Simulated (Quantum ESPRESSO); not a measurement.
The system is HfGe.

```
CELL_PARAMETERS angstrom
3.21967 0.00000 0.00000
0.00000 3.21967 0.00000
0.00000 0.00000 4.10843
ATOMIC_POSITIONS crystal
Hf 0.50000 0.50000 0.00000
Ge 0.00000 0.00000 0.00000
```

The cell was built by a generator and needn't be a form met in nature.

| Property | Result |
| --- | --- |
| Program | Quantum ESPRESSO 7.5 |
| Task | single point |
| Functional | PBE |
| Potentials or basis | SSSP 1.3 efficiency PBE |
| Cutoff | 816 eV |
| Density cutoff | 5987 eV |
| k mesh | 8 × 8 × 7 |
| Occupations | fermi-dirac, width 0.05 eV |
| Spin | no spin polarisation |

On this cell: pressure 61.9 GPa; largest force under 0.003 eV/Å; band gap on the k mesh none (metal or under the smearing width).

The same run follows on a disturbed copy (atoms moved at random, drawn with an rms of 0.05 Å):

```
Hf Ge
1.0
     3.21967    0.00000    0.00000
     0.00000    3.21967    0.00000
     0.00000    0.00000    4.10843
Hf Ge
1 1
Cartesian
  1.6173 1.6301 0.0639
  0.0365 0.0373 0.0258
```

**Question.** What does the disturbed cell give?

**Answer.** The energy (extrapolated to zero smearing) moves by +7.6 meV/atom; pressure 62.0 GPa; largest force 1.431 eV/Å; band gap on the k mesh none (metal or under the smearing width).

Forces on the atoms (eV/Å):
```
Hf   1.181  0.696  0.410
Ge  -1.181 -0.696 -0.410
```

Stress tensor (GPa, compression positive):
```
93.65  0.31  0.17
 0.31 93.80  0.10
 0.17  0.10 -1.54
```

Caveats: the pressure on the cell as given is tens of GPa (some runs); the cell as given lies far from equilibrium (some runs).

Time and hardware: of two timed runs behind this (PBE single point; inputs of 2 atoms), the shorter took 47 s of wall time and the longer 2.6 min, on one thread of Arm Neoverse V1. Launch command of the longer: `OMP_NUM_THREADS=1 pw.x -in pw.in > pw.out`. The hosts were shared with other jobs, which can slow a run.
